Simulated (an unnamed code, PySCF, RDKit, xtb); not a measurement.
# C2HBeLi: from the formula to a structure

Task: start from the formula C2HBeLi, draw up candidate structures, narrow them down in stages, and characterise the one that lies lowest at 298.15 K.

Plan: many cheap relaxations first (GFN2-xTB), then density-functional screening, relaxation at r2SCAN-D4/def2-SVP, vibrations and a final energy. The numbers are computed, not measured.

4 further runs of the same task are left out: 4 set aside as unsound or not needed.

### Step 1. Drawing up candidates

All bonding patterns within simple valence rules are listed by program: one Lewis structure each, at most two rings and one unusual centre or charged pair. O–O, O–halogen and N–halogen bonds and N–N–N chains are not drawn. That gives 13 candidates.

| label | SMILES | spin |
| --- | --- | --- |
| c247 | [Li-]1[Be][CH]=[C+]1 | singlet |
| c334 | [Li][Be][CH]=[C] | triplet |
| c339 | [Li][C@@H]1[Be][C]1 | singlet |
| c533 | [Li][Be][CH]=[C] | singlet |
| c565 | [Li][Be-]1[C+]=[CH]1 | singlet |
| c591 | [Li][Be][C]#C | singlet |
| c658 | [Li-]1[C+]2[Be][C@H]12 | singlet |
| c709 | [Li][C]([BeH])=[C] | singlet |
| c795 | [Li][C]([BeH])=[C] | triplet |
| c814 | [Li][C]1=[CH][Be]1 | singlet |
| c877 | [BeH][C]1=[C+][Li-]1 | singlet |
| c914 | [Li][C]#[C][BeH] | singlet |
| c998 | [Li][C@@H]1[Be][C]1 | triplet |

Candidates are built by distance geometry, with a force field where one applies, in up to four conformers (letters a to d). 6 starts with atoms placed at random are added, to find patterns that the rules miss.

### Step 2. Cheap relaxation of all starts

All 19 starts are relaxed the same way. One of them, c565a (enumerated, embedded by distance geometry and UFF), in full:

The input, start.xyz:

```xyz
5
c565a
C     -1.605195     0.143023     0.928317
C     -2.202864     1.006472     0.144693
Be    -2.928914     1.166508     1.220965
Li    -3.440431     2.266958     1.447895
H     -2.294649     1.502991    -0.800364
```

Command:

```
$ xtb start.xyz --gfn 2 --opt
```

Output, cut to the lines that bear on the results:

```text
* xtb version 6.7.1
[...]
          :  # basis functions                  17          :
[...]
          :  # electrons                        12          :
[...]
          :  Hamiltonian                  GFN2-xTB          :
[...]
          :  net charge                          0          :
          :  unpaired electrons                  0          :
[...]
   *** convergence criteria satisfied after 20 iterations ***
[...]
   *** GEOMETRY OPTIMIZATION CONVERGED AFTER 46 ITERATIONS ***
[...]
   *** convergence criteria satisfied after 3 iterations ***
[...]
         ::                     SUMMARY                     ::
         :::::::::::::::::::::::::::::::::::::::::::::::::::::
         :: total energy              -5.613297892563 Eh    ::
         :: gradient norm              0.000729690299 Eh/a0 ::
         :: HOMO-LUMO gap              3.119651184744 eV    ::
         ::.................................................::
         :: SCC energy                -5.754771582404 Eh    ::
         :: -> isotropic ES           -0.019616342190 Eh    ::
         :: -> anisotropic ES          0.006457367272 Eh    ::
         :: -> anisotropic XC         -0.017072980932 Eh    ::
         :: -> dispersion             -0.001431818103 Eh    ::
         :: repulsion energy           0.141473689841 Eh    ::
         :: add. restraining           0.000000000000 Eh    ::
         :: total charge              -0.000000000000 e     ::
         :::::::::::::::::::::::::::::::::::::::::::::::::::::
[...]
         6        2.0000           -0.2781029              -7.5676 (HOMO)
         7                         -0.1634578              -4.4479 (LUMO)
[...]
          | TOTAL ENERGY               -5.613297892563 Eh   |
          | GRADIENT NORM               0.000729690299 Eh/α |
          | HOMO-LUMO GAP               3.119651184744 eV   |
           -------------------------------------------------
[...]
```

### Step 3. Distinct minima at GFN2-xTB

18 of the 19 relaxations converged; 11 ended on a minimum already found. 7 distinct structures remain:

| label | start | SMILES after | spin | energy (kcal/mol) | note |
| --- | --- | --- | --- | --- | --- |
| c709a | drawn and random | [Li][C]#[C][BeH] | singlet | 0.0 | bonds changed |
| c658a | drawn and random | [Li][Be][C]#C | singlet | 21.5 | bonds changed |
| c795a | drawn | [BeH]1[Li]2[C][C]12 ‡ | triplet | 69.4 | bonds changed |
| c339a | drawn | [Be][C]1[Li][CH]1 ‡ | singlet | 71.9 | bonds changed |
| c767 | random | [Li]1[C]2[Be][CH]12 ‡ | singlet | 72.5 |  |
| c334a | drawn | [Li]1[Be][CH][C]1 ‡ | triplet | 75.5 | bonds changed |
| c998a | drawn | [Li]1[C]2[Be][CH]12 ‡ | triplet | 96.9 | bonds changed |

‡ marks the bonded skeleton alone, with all bonds drawn single: no Lewis structure was assigned that passes a check against the bond lengths.

GFN2-xTB has no spin polarisation, so it can't rank spin states and is rough for open shells.

### Step 4. Single points on the low minima

A choice of the minima (the low ones first, few conformers of a pattern, up to a cap) and the lowest that fell apart get a single point at r2SCAN-D4/def2-SVP on the tight-binding geometry, and one at HF/STO-3G for comparison. The lowest singlets are also tried as triplets at the same geometry (label ending in t). The first, c709a:

The input, input.yaml:

```yaml
crystal:
  periodic: [false, false, false]
  atoms:
    - {symbol: C, position_ang: [-2.549964, 1.219679, 0.632912]}
    - {symbol: C, position_ang: [-3.550575, 0.921152, 1.275431]}
    - {symbol: Be, position_ang: [-1.199430, 1.624231, -0.237607]}
    - {symbol: Li, position_ang: [-5.060742, 0.467892, 2.244799]}
    - {symbol: H, position_ang: [-0.151354, 1.935374, -0.918067]}
basis:
  gaussian:
    orbitals: def2-SVP
hamiltonian:
  xc: r2scan
  dispersion: d4
scf:
  lower_state_search: off
```

Command:

```
$ dft run input.yaml --threads 1 --pin off --max-ram 2610MiB --events-out events.jsonl --progress --plain --runs-dir runs
```

Output, cut to the lines that bear on the results:

```text
Warning: RAYON_NUM_THREADS=1 ignored (pool sized by the plan → 1); use --threads N
Functional definition: r2SCAN
  name "r2SCAN"
[...]
644 factors; their error is unknown
[...]
mean field -2690.34726352 eV, -98.8684383513 hartree, gradient 2.8e-6 eV, S^2 0.000000; 0 other end points of the search recorded, 0 dependent functions left out
reference -2690.34728045 eV, -98.8684389738 hartree; 10, 10 occupied and 41, 41 virtual orbitals, 644 factors
Total energy: -2690.36542155 eV, -98.8691056470 hartree
Checks for a lower state left out: stability, starts, cluster_reference, orbital_swaps, neighbouring_geometries, increment
```

It took 1.2 s on 1 thread of Arm Neoverse V2, shared host.

Relative energies in kcal/mol, each column from its lowest structure that stays in one piece:

| label | SMILES | spin | GFN2-xTB | HF/STO-3G | r2SCAN-D4/def2-SVP |
| --- | --- | --- | --- | --- | --- |
| c709a | [Li][C]#[C][BeH] | singlet | 0.0 | 0.0 | 0.0 |
| c658a | [Li][Be][C]#C | singlet | 21.5 | 18.4 | 25.4 |
| c339a | [Be][C]1[Li][CH]1 ‡ | singlet | 71.9 | 80.6 | 58.3 |
| c339at | [Be][C]1[Li][CH]1 ‡ | triplet | – | – | 58.4 |
| c658at | [Li][Be][C]#C | triplet | – | – | 61.3 |
| c795a | [BeH]1[Li]2[C][C]12 ‡ | triplet | 69.4 | 58.1 | 81.3 |
| c709at | [Li][C]#[C][BeH] | triplet | – | – | 91.4 |

‡ marks the bonded skeleton alone, with all bonds drawn single: no Lewis structure was assigned that passes a check against the bond lengths.

[end of part 1 of 3]
